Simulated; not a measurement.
# BiBrO (PbFCl type type): maximally localised Wannier functions, part 3 of 3

Aim: build maximally localised Wannier functions for BiBrO (PbFCl type type) from several sets of trial orbitals, and check spreads and centres, and how well the models interpolate the bands. The runs, in order: PBE, anion s p, 4×4×2; PBE, anion s p, 6×6×4; PBE, anion p, 4×4×2; PBE, cation s and anion p, disentangled, 4×4×2; r2SCAN, anion s p, 4×4×2; r2SCAN, anion p, 4×4×2; r2SCAN, cation s and anion p, disentangled, 4×4×2 (level, trial orbitals, Wannier mesh).

Plane waves, PAW; no spin-orbit coupling unless a run is so named.

## (6) r2SCAN, anion s p, 4×4×2

The input, input.yaml:

```yaml
crystal:
  lattice:
    - [3.9193396968, 0.0, 0.0]
    - [0.0, 3.9193396968, 0.0]
    - [0.0, 0.0, 8.1587082705]
  atoms:
    - { symbol: O, position: [0.5, 0.5, 0.0] }
    - { symbol: O, position: [0.0, 0.0, 0.0] }
    - { symbol: Bi, position: [0.5, 0.0, 0.8474640805] }
    - { symbol: Bi, position: [0.0, 0.5, 0.1525359195] }
    - { symbol: Br, position: [0.5, 0.0, 0.3424335947] }
    - { symbol: Br, position: [0.0, 0.5, 0.6575664053] }
kpoints:
  mp_grid: { grid: [6, 6, 4] }
  band_path:
    path:
      - [[0.0, 0.0, 0.0], [-5.682125034194e-53, 0.5, 0.0], [0.5, 0.5, 0.0], [0.0, 0.0, 0.0], [0.0, 0.0, 0.5], [-5.682125034194e-53, 0.5, 0.5], [0.5, 0.5, 0.5], [0.0, 0.0, 0.5]]
      - [[-5.682125034194e-53, 0.5, 0.0], [-5.682125034194e-53, 0.5, 0.5]]
      - [[0.5, 0.5, 0.0], [0.5, 0.5, 0.5]]
    npoints: 10
hamiltonian:
  xc: r2scan
scf:
  occupations: { method: fixed }
  n_extra_bands: 6
output:
  forces: false
  stress: false
  eigenvalues: true
  wannier:
    kmesh: [4, 4, 2]
    projections:
      - { species: O, l: s, shell: 2 }
      - { species: O, l: p, shell: 2 }
      - { species: Br, l: s, shell: 4 }
      - { species: Br, l: p, shell: 4 }
    minimise: true
    write_hr: true
    conv_tol: 1.0e-08
    max_iter: 3000
```

Started as:

```sh
$ dft run input.yaml --threads 4 --pin off --max-ram 5529MiB --backend cpu --events-out ev --progress --plain --runs-dir out
```

The program printed:

```text
Warning: RAYON_NUM_THREADS=4 ignored (pool sized by the plan → 4); use --threads N
scf.n_extra_bands = 6 over 28 filled bands (N_el = 56.0): the run solves 34 bands
Engine: dft, aarch64-unknown-linux-gnu
Pseudopotentials: kind: paw
Pseudopotential: O, paw, valence charge 6, recommended cutoff 500 eV (meta_gga), O.paw
Pseudopotential: Bi, paw, valence charge 15, recommended cutoff 500 eV (meta_gga), Bi.paw
Pseudopotential: Br, paw, valence charge 7, recommended cutoff 500 eV (meta_gga), Br.paw
Functional definition: r2SCAN
  parameter k0 = 0.174
  parameter k1 = 0.065
  parameter a1 = 4.9479
  exchange = r2scan_x(k0 = k0, k1 = k1, a1 = a1)
  correlation = r2scan_c
Crystal: 6 atoms, lattice volume = 125.328 Å³
Basis set: ecut = 500 eV, 3165 PW (Γ), exchange–correlation on 120×120×240 points (64 copies of the dense FFT grid, shifted against one another)
Bands: 34, of which v1, the nominal top of the filled ones, is band 28 counted from 1 (27 counted from 0)
Symmetry: 16 space group operations
Space group: P4/nmm (ITA 129), of the structure as read, at distance tolerance 5.0e-5 Å
k-points: 30 of 144
Non-local potential: O, projectors of the file, l = 0: 2, l = 1: 2, l = 2: 1
Non-local potential: Bi, projectors of the file, l = 0: 2, l = 1: 2, l = 2: 2, l = 3: 2
Non-local potential: Br, projectors of the file, l = 0: 2, l = 1: 2, l = 2: 2
PAW form: soft (Blöchl's): semilocal exchange-correlation on the pseudo side does not see the compensation charge
PAW frozen core: O, regenerated for the run's functional (the file was generated under x = pbe(κ = 0.804, μ = 0.2195149727645171), c = pbe(β = 0.06672455060314922))
PAW frozen core: Bi, regenerated for the run's functional (the file was generated under x = pbe(κ = 0.804, μ = 0.2195149727645171), c = pbe(β = 0.06672455060314922))
PAW frozen core: Br, regenerated for the run's functional (the file was generated under x = pbe(κ = 0.804, μ = 0.2195149727645171), c = pbe(β = 0.06672455060314922))
PAW one-centre angular grid: O, 302 points (default); XC on 160 Gauss nodes
PAW one-centre angular grid: Bi, 590 points (default); XC on 160 Gauss nodes
PAW one-centre angular grid: Br, 302 points (default); XC on 160 Gauss nodes
Initial density: superposition of atomic densities (neutral atoms: chi_scale 0, normalization atom), corrected by the library's trained network
Initial wavefunctions: pseudopotential atomic-orbital guess
Functional: x = r2scan, c = r2scan; τ floored in thin density (d = 2e-4 eV/Å³)
SCF iter   1: F=—  HF=-31547.158707 eV  |F-HF|=—  |Δ(HF+E_count)|=         —  Δρ=6.45e-3  dr2=6.38e-2  dr2_τ=1.23e-1  ethr=1.77e-3  ⟨swp⟩=5.2  Hψ=3718  notcnv=0  defer=114
preconditioner: auto → Resta (q_TF=auto, 2.386 Å⁻¹)  ε∞=3.0  [insulator: Δε(μ)=2.653 eV  Ē_g=17.364 eV  n_scr=30 (ndim 8)  ℏωp=24.8 eV  f_vac=0.004  ε∞_Penn≈3.0]
SCF iter   2: F=—  HF=-31547.226821 eV  |F-HF|=—  |Δ(HF+E_count)|=   6.81e-2  Δρ=3.56e-3  dr2=1.06e-2  dr2_τ=1.55e-3  ethr=1.14e-4  ⟨swp⟩=2.0  Hψ=1864  notcnv=0  defer=117
SCF iter   3: F=—  HF=-31547.227429 eV  |F-HF|=—  |Δ(HF+E_count)|=   6.09e-4  Δρ=1.28e-3  dr2=2.31e-3  dr2_τ=2.32e-4  ethr=1.90e-5  ⟨swp⟩=2.2  Hψ=1318  notcnv=0  defer=120
SCF iter   4: F=—  HF=-31547.227394 eV  |F-HF|=—  |Δ(HF+E_count)|=   3.56e-5  Δρ=5.20e-4  dr2=2.97e-4  dr2_τ=3.06e-5  ethr=4.12e-6  ⟨swp⟩=2.0  Hψ=1531  notcnv=0  defer=120
SCF iter   5: F=—  HF=-31547.227384 eV  |F-HF|=—  |Δ(HF+E_count)|=   1.02e-5  Δρ=9.64e-5  dr2=6.79e-6  dr2_τ=7.52e-7  ethr=5.31e-7  ⟨swp⟩=2.0  Hψ=1314  notcnv=0  defer=118
SCF iter   6: F=—  HF=-31547.227386 eV  |F-HF|=—  |Δ(HF+E_count)|=   2.55e-6  Δρ=1.66e-5  dr2=2.93e-7  dr2_τ=2.62e-8  ethr=1.21e-8  ⟨swp⟩=3.4  Hψ=1995  notcnv=0  defer=57
SCF iter   7: F=-31547.227386 eV  HF=-31547.227386 eV  |F-HF|=8.32e-9  |Δ(HF+E_count)|=   1.97e-7  Δρ=3.09e-6  dr2=1.17e-8  dr2_τ=5.56e-10  ethr=1.79e-10  ⟨swp⟩=9.3  Hψ=4192  notcnv=0
SCF 1 converged in 7 iterations: F = -31547.227386 eV  dr2 = 1.17e-8
NSCF: frozen V_eff on 93 k-points
NSCF: frozen V_eff on 15 k-points
the Wannier pass solved 15 of the 32 points of its mesh, and has the states at the others by symmetry: states obtained by the crystal's operations at points that were solved too leave a residual of 1.95e-13 eV (read by the count's bands and the next), within 1.67e-5 eV
SCF converged after 7 iterations
Free energy (F): -31547.227386 eV
Harris-Foulkes:  -31547.227386 eV  (|F-HF|=8.32e-9)
Internal energy: -31547.227386 eV  (E = F + TS)
E sigma→0 (E₀):  -31547.227386 eV
Fermi energy:    7.097905 eV
--- Per-component energies (eV) ---
  E_band       = -273.129198
  E_kinetic    = 1221.659352
  E_local      = -5571.932846  (includes V_loc(G=0)·N_el)
  E_nonlocal   = 1366.808592
  E_hartree    = 2053.841858
  E_xc         = -933.409954
  E_vxc        = -756.078366  (∫ρ·V_xc dr)
  E_paw        = -26237.199832  (= ΣΔE_a)
  E_vpaw       = -686.900210  (= ΣTr[D̂ρ^β])
  E_aug_tail   = 0.001371  (compensation charges beyond the density's cutoff)
  E_vtau       = 45.627574  (kinetic-family band-sum trace: ∫τ·v_τ [+ j·A + Jᵃ·Aᵃ] dr)
  E_ewald      = -3448.366753
  E_core_change = 1.370825  (= ΣΔE_core)
  E_smearing   = -0.000000  (= −TS)
  E_closure    = 0.000000  (closes the sum)
  Σ components = -31547.227386   (vs F -31547.227386, Δ=0.00e0)
--- Band table (eV; the first three rows and the last of 30) ---
  k-point 0: bands = ["-15.9084", "-15.6719", "-15.6719", "-15.6649", "-15.6638", "-15.6338", "-15.6173", "-15.6023", "-15.6023", "-15.5898", "-12.5563", "-10.1179", "-6.9850", "-6.8001", "-2.5132", "-0.2163", "2.2570", "2.2570", "5.0577", "5.2233", "5.2233", "5.4387", "5.9975", "6.0686", "6.0686", "6.2673", "6.2673", "6.4637", "9.9281", "10.7782", "12.5803", "12.5803", "14.2918", "14.2918"]
  k-point 1: bands = ["-15.9083", "-15.6719", "-15.6719", "-15.6649", "-15.6638", "-15.6338", "-15.6173", "-15.6023", "-15.6023", "-15.5898", "-12.5559", "-10.1179", "-7.0791", "-6.6962", "-2.5215", "-0.2320", "2.2613", "2.2613", "5.0575", "5.2037", "5.2037", "5.3091", "5.9243", "5.9243", "6.0724", "6.4491", "6.4491", "6.7062", "9.8043", "10.4803", "12.5005", "12.5005", "14.3340", "14.3340"]
  k-point 2: bands = ["-15.9083", "-15.6719", "-15.6719", "-15.6649", "-15.6638", "-15.6338", "-15.6173", "-15.6024", "-15.6024", "-15.5898", "-12.5555", "-10.1180", "-7.1376", "-6.6278", "-2.5300", "-0.2477", "2.2656", "2.2656", "5.0573", "5.1828", "5.1828", "5.2120", "5.8500", "5.8500", "6.1462", "6.5624", "6.5624", "6.9363", "9.7060", "10.1572", "12.4241", "12.4241", "14.3723", "14.3723"]
  k-point 29: bands = ["-15.8861", "-15.8861", "-15.6505", "-15.6505", "-15.6081", "-15.6081", "-15.5994", "-15.5994", "-15.5934", "-15.5934", "-10.9025", "-10.9025", "-6.3168", "-6.3168", "-3.0694", "-3.0694", "2.4273", "2.4273", "3.9205", "3.9205", "4.7427", "4.7427", "5.2136", "5.2136", "5.9973", "5.9973", "6.0112", "6.0112", "11.6046", "11.6046", "12.9447", "12.9447", "13.3881", "13.3881"]
Wannier search: line search 1 of at most 3000: gauge-dependent spread (as the search counts it) 6.1484880 Å², largest recent change 3.4e-1 Å² and fall left 2.5e-3 Å² against conv_tol 1.0e-8 Å², 0 stops escaped
WARN: <dir> 64 periodic images of 64 elements of H(R) lie 4.88e-4 to 1.95e-3 Å beyond their element's nearest image, near the 9.77e-4 Å window within which an element is shared among its images; whether they share it moves the interpolated H(k) by 1.4e-2 eV (Frobenius norm, root mean square over the Brillouin zone); at the model's own mesh points H(k) does not change
```

Wall time 19 s (4 threads of Arm Neoverse N1, shared host); peak memory 0.75 GiB.

wannier.win names the bands that the functions span: 11-14, 17-28 (counted from 1; 28 are filled).

The head of wannier.spreads.toml:

```toml
omega_i_ang2 = 23.411960322977563
omega_d_ang2 = 0.03409070328294688
omega_od_ang2 = 2.8055926350529803
omega_total_ang2 = 26.25164366131349
least_projectability = 0.4773991078974542
b_vectors_match_mmn = true
n_iter = 40
converged = true
rejected_fitted_steps = 1
```

The functions (centres in Å, on-site energies from the top of the filled bands):

| n | x | y | z | spread (Å²) | on-site (eV) | nearest atoms | distance (Å) |
| --- | --- | --- | --- | --- | --- | --- | --- |
| 1 | 1.552 | 1.960 | 0.311 | 1.624 | -6.676 | O1 | 0.51 |
| 2 | -0.408 | 0.000 | -0.311 | 1.624 | -6.676 | O2 | 0.51 |
| 3 | 1.960 | 2.368 | -0.311 | 1.624 | -6.677 | O1 | 0.51 |
| 4 | 2.368 | 1.960 | 0.311 | 1.624 | -6.676 | O1 | 0.51 |
| 5 | 1.960 | 1.551 | -0.311 | 1.624 | -6.675 | O1 | 0.51 |
| 6 | 0.000 | -0.408 | 0.311 | 1.624 | -6.675 | O2 | 0.51 |
| 7 | 0.408 | 0.000 | -0.311 | 1.624 | -6.676 | O2 | 0.51 |
| 8 | 0.000 | 0.408 | 0.311 | 1.624 | -6.677 | O2 | 0.51 |
| 9 | 1.960 | 0.003 | 3.228 | 1.601 | -5.214 | Br5 | 0.43 |
| 10 | 0.001 | 1.963 | 4.930 | 1.601 | -5.214 | Br6 | 0.43 |
| 11 | 1.527 | 0.203 | 2.501 | 1.673 | -4.345 | Br5 | 0.56 |
| 12 | 2.359 | 0.263 | 2.497 | 1.667 | -4.382 | Br5 | 0.56 |
| 13 | 1.991 | -0.477 | 2.510 | 1.689 | -4.247 | Br5 | 0.56 |
| 14 | 0.393 | 2.232 | 5.662 | 1.666 | -4.387 | Br6 | 0.56 |
| 15 | -0.437 | 2.153 | 5.657 | 1.674 | -4.338 | Br6 | 0.56 |
| 16 | 0.041 | 1.484 | 5.649 | 1.689 | -4.249 | Br6 | 0.56 |

Along the path each interpolated band stays within 0.00, 0.00, 0.00, 0.00, 0.01, 0.03, 0.03, 0.05, 0.07, 0.05, 0.03, 0.05 and so on, 0.06 at most for the rest, eV of the nearest computed level, from the lowest band up.

## (7) r2SCAN, anion p, 4×4×2

Changes to input.yaml since step 6:

```diff
@@ -31,7 +31,3 @@
     kmesh: [4, 4, 2]
-    projections:
-      - { species: O, l: s, shell: 2 }
-      - { species: O, l: p, shell: 2 }
-      - { species: Br, l: s, shell: 4 }
-      - { species: Br, l: p, shell: 4 }
+    projections: [{ species: O, l: p, shell: 2 }, { species: Br, l: p, shell: 4 }]
     minimise: true
@@ -40 +36,5 @@
     max_iter: 3000
+  write_density: true
+  write_potential: true
+  elf: true
+  volumetric_format: npy
```

Started as:

```sh
$ dft run input.yaml --threads 4 --pin off --max-ram 5529MiB --backend cpu --events-out ev --progress --plain --runs-dir out
```

The program printed, cut to the lines that bear on the results:

```text
Warning: RAYON_NUM_THREADS=4 ignored (pool sized by the plan → 4); use --threads N
scf.n_extra_bands = 6 over 28 filled bands (N_el = 56.0): the run solves 34 bands
[...]
[... 4 set-up lines as earlier in the session ...]
[...]
SCF converged after 7 iterations
Free energy (F): -31547.227386 eV
[...]
E sigma→0 (E₀):  -31547.227386 eV
Fermi energy:    7.097905 eV
[...]
--- Band table (eV; the first three rows and the last of 30) ---
[...]
Wannier search: line search 1 of at most 3000: gauge-dependent spread (as the search counts it) 1.3865155 Å², largest recent change 6.3e-2 Å² and fall left 8.1e-5 Å² against conv_tol 1.0e-8 Å², 0 stops escaped
```

Wall time 20 s (4 threads of Arm Neoverse N1, shared host); peak memory 0.8 GiB.

wannier.win names the bands that the functions span: 17-28 (counted from 1; 28 are filled).

The head of wannier.spreads.toml:

```toml
omega_i_ang2 = 24.210234661673553
omega_d_ang2 = 0.032711612413560104
omega_od_ang2 = 1.2684547221602491
omega_total_ang2 = 25.511400996247364
least_projectability = 0.4754369172203647
b_vectors_match_mmn = true
n_iter = 30
converged = true
rejected_fitted_steps = 3
```

The functions (centres in Å, on-site energies from the top of the filled bands):

| n | x | y | z | spread (Å²) | on-site (eV) | nearest atoms | distance (Å) |
| --- | --- | --- | --- | --- | --- | --- | --- |
| 1 | 1.960 | 2.190 | -0.137 | 2.061 | -2.794 | O1 | 0.27 |
| 2 | 1.960 | 1.960 | 0.272 | 2.150 | -2.807 | O1 | 0.27 |
| 3 | 1.960 | 1.729 | -0.137 | 2.061 | -2.794 | O1 | 0.27 |
| 4 | -0.230 | 0.000 | -0.137 | 2.061 | -2.794 | O2 | 0.27 |
| 5 | 0.230 | 0.000 | -0.137 | 2.061 | -2.794 | O2 | 0.27 |
| 6 | 0.000 | 0.000 | 0.272 | 2.150 | -2.807 | O2 | 0.27 |
| 7 | 1.960 | 0.000 | 2.718 | 2.033 | -1.379 | Br5 | 0.08 |
| 8 | 1.960 | 0.000 | 2.643 | 2.225 | -1.541 | Br5 | 0.15 |
| 9 | 1.960 | 0.000 | 2.643 | 2.225 | -1.541 | Br5 | 0.15 |
| 10 | 0.000 | 1.960 | 5.441 | 2.033 | -1.373 | Br6 | 0.08 |
| 11 | 0.000 | 1.960 | 5.516 | 2.225 | -1.539 | Br6 | 0.15 |
| 12 | 0.000 | 1.960 | 5.516 | 2.225 | -1.539 | Br6 | 0.15 |

Along the path each interpolated band stays within 0.03, 0.03, 0.04, 0.06, 0.05, 0.04, 0.04, 0.05, 0.05, 0.05, 0.04, 0.06 eV of the nearest computed level, from the lowest band up.

## (8) r2SCAN, cation s and anion p, disentangled, 4×4×2

Changes to input.yaml since step 7:

```diff
@@ -24,3 +24,3 @@
   occupations: { method: fixed }
-  n_extra_bands: 6
+  n_extra_bands: 14
 output:
@@ -31,3 +31,6 @@
     kmesh: [4, 4, 2]
-    projections: [{ species: O, l: p, shell: 2 }, { species: Br, l: p, shell: 4 }]
+    projections:
+      - { species: Bi, l: s, shell: 6 }
+      - { species: O, l: p, shell: 2 }
+      - { species: Br, l: p, shell: 4 }
     minimise: true
@@ -36,2 +39,3 @@
     max_iter: 3000
+    disentanglement: { window: [-2.9, 21.71], frozen_window: [0.1, 10.51] }
   write_density: true
```

Started as:

```sh
$ dft run input.yaml --threads 4 --pin off --max-ram 5529MiB --backend cpu --events-out ev --progress --plain --runs-dir out
```

The program printed, cut to the lines that bear on the results:

```text
Warning: RAYON_NUM_THREADS=4 ignored (pool sized by the plan → 4); use --threads N
scf.n_extra_bands = 14 over 28 filled bands (N_el = 56.0): the run solves 42 bands
[...]
[... 5 set-up lines as earlier in the session ...]
[...]
Crystal: 6 atoms, lattice volume = 125.328 Å³
[...]
SCF converged after 7 iterations
Free energy (F): -31547.227386 eV
[...]
E sigma→0 (E₀):  -31547.227386 eV
Fermi energy:    7.097883 eV
[...]
--- Band table (eV; the first three rows and the last of 30) ---
[...]
Wannier search: line search 1 of at most 3000: gauge-dependent spread (as the search counts it) 5.1934406 Å², largest recent change 1.7e0 Å² and fall left 5.2e-2 Å² against conv_tol 1.0e-8 Å², 0 stops escaped
WARN: <dir> 142 periodic images of 104 elements of H(R) lie 4.88e-4 to 1.95e-3 Å beyond their element's nearest image, near the 9.77e-4 Å window within which an element is shared among its images; whether they share it moves the interpolated H(k) by 2.1e-2 eV (Frobenius norm, root mean [...]
```

Run time: 35 s. Hardware: 4 threads of Arm Neoverse N1, shared host; peak memory 0.86 GiB.

The windows are typed on the program's own energy scale, on which the last band filled by count tops at 7.16 eV.

The head of wannier.spreads.toml:

```toml
omega_i_ang2 = 26.142709047715314
omega_d_ang2 = 0.023903970814163716
omega_od_ang2 = 1.168691608317677
omega_total_ang2 = 27.335304626847154
least_projectability = 7.415029101778044e-5
b_vectors_match_mmn = true
n_iter = 41
converged = true
rejected_fitted_steps = 1
dis_converged = true
dis_n_iter = 172
dis_n_moved = 0
dis_level_miss = 0.0036010007348409086
```

The functions (centres in Å, on-site energies from the top of the filled bands):

| n | x | y | z | spread (Å²) | on-site (eV) | nearest atoms | distance (Å) |
| --- | --- | --- | --- | --- | --- | --- | --- |
| 1 | 0.000 | 1.960 | 1.465 | 2.606 | 2.425 | Bi4 | 0.22 |
| 2 | 1.960 | 0.000 | 6.694 | 2.605 | 2.418 | Bi3 | 0.22 |
| 3 | 1.923 | 1.789 | -0.055 | 1.643 | -2.204 | O1 | 0.18 |
| 4 | 2.039 | 1.960 | 0.109 | 1.592 | -1.912 | O1 | 0.13 |
| 5 | 1.923 | 2.131 | -0.055 | 1.644 | -2.202 | O1 | 0.18 |
| 6 | 0.171 | -0.037 | -0.055 | 1.644 | -2.202 | O2 | 0.18 |
| 7 | -0.171 | -0.037 | -0.055 | 1.643 | -2.204 | O2 | 0.18 |
| 8 | 0.000 | 0.079 | 0.109 | 1.592 | -1.912 | O2 | 0.13 |
| 9 | 1.960 | 0.000 | 2.727 | 1.928 | -1.317 | Br5 | 0.07 |
| 10 | 1.960 | -0.001 | 2.672 | 2.128 | -1.391 | Br5 | 0.12 |
| 11 | 1.959 | 0.000 | 2.672 | 2.128 | -1.391 | Br5 | 0.12 |
| 12 | 0.000 | 1.960 | 5.432 | 1.928 | -1.314 | Br6 | 0.07 |
| 13 | 0.000 | 1.960 | 5.486 | 2.127 | -1.389 | Br6 | 0.12 |
| 14 | 0.000 | 1.960 | 5.486 | 2.127 | -1.389 | Br6 | 0.12 |

Along the path each interpolated band stays within 0.03, 0.03, 0.04, 0.03, 0.03, 0.03, 0.04, 0.03, 0.05, 0.06, 0.06, 0.06 and so on, 0.77 at most for the rest, eV of the nearest computed level, from the lowest band up; bands outside the frozen window needn't match, and between the mesh's points a coarse mesh lets the others stray too.

The least projectability is 0.00: some state is hardly reached by the trial orbitals.

## (9) Comparison

| run | functions | total spread (Å²) | invariant part (Å²) | mean spread (Å²) | largest miss of a band (eV) | time |
| --- | --- | --- | --- | --- | --- | --- |
| PBE, anion s p, 4×4×2 | 16 | 26.951 | 24.049 | 1.684 | 0.09 | 11 s |
| PBE, anion s p, 6×6×4 | 16 | 28.593 | 25.776 | 1.787 | 0.02 | 16 s |
| PBE, anion p, 4×4×2 | 12 | 26.216 | 24.841 | 2.185 | 0.06 | 11 s |
| PBE, cation s and anion p, disentangled, 4×4×2 | 14 | 27.327 | 26.066 | 1.952 | 2.43 | 21 s |
| r2SCAN, anion s p, 4×4×2 | 16 | 26.252 | 23.412 | 1.641 | 0.07 | 19 s |
| r2SCAN, anion p, 4×4×2 | 12 | 25.511 | 24.210 | 2.126 | 0.06 | 20 s |
| r2SCAN, cation s and anion p, disentangled, 4×4×2 | 14 | 27.335 | 26.143 | 1.953 | 0.77 | 35 s |

## (10) Results

This closing draws on all 3 parts.

| quantity | value |
| --- | --- |
| total spread, PBE, anion s p, 4×4×2 | 26.95 Å² over 16 functions |
| total spread, PBE, anion s p, 6×6×4 | 28.59 Å² over 16 functions |
| total spread, PBE, anion p, 4×4×2 | 26.22 Å² over 12 functions |
| total spread, PBE, cation s and anion p, disentangled, 4×4×2 | 27.33 Å² over 14 functions |
| total spread, r2SCAN, anion s p, 4×4×2 | 26.25 Å² over 16 functions |
| total spread, r2SCAN, anion p, 4×4×2 | 25.51 Å² over 12 functions |
| total spread, r2SCAN, cation s and anion p, disentangled, 4×4×2 | 27.34 Å² over 14 functions |
| centres of the first set | 0.43 to 0.57 Å from the nearest atom |

What this shows: With PBE, anion s p, 4×4×2 the 16 functions move off the atoms, with a mean spread of 1.68 Å²; 89 % of the total is gauge invariant. The total spread goes from 26.95 Å² on 4×4×2 to 28.59 Å² on 6×6×4: finite differences in k understate it on coarse meshes, while the largest miss of a band goes from 0.09 to 0.02 eV. On one set and mesh the functional gives 26.95 (PBE), 26.25 (r2SCAN) Å². The disentangled models miss some band by up to 2.4 eV, which may lie outside their frozen windows.
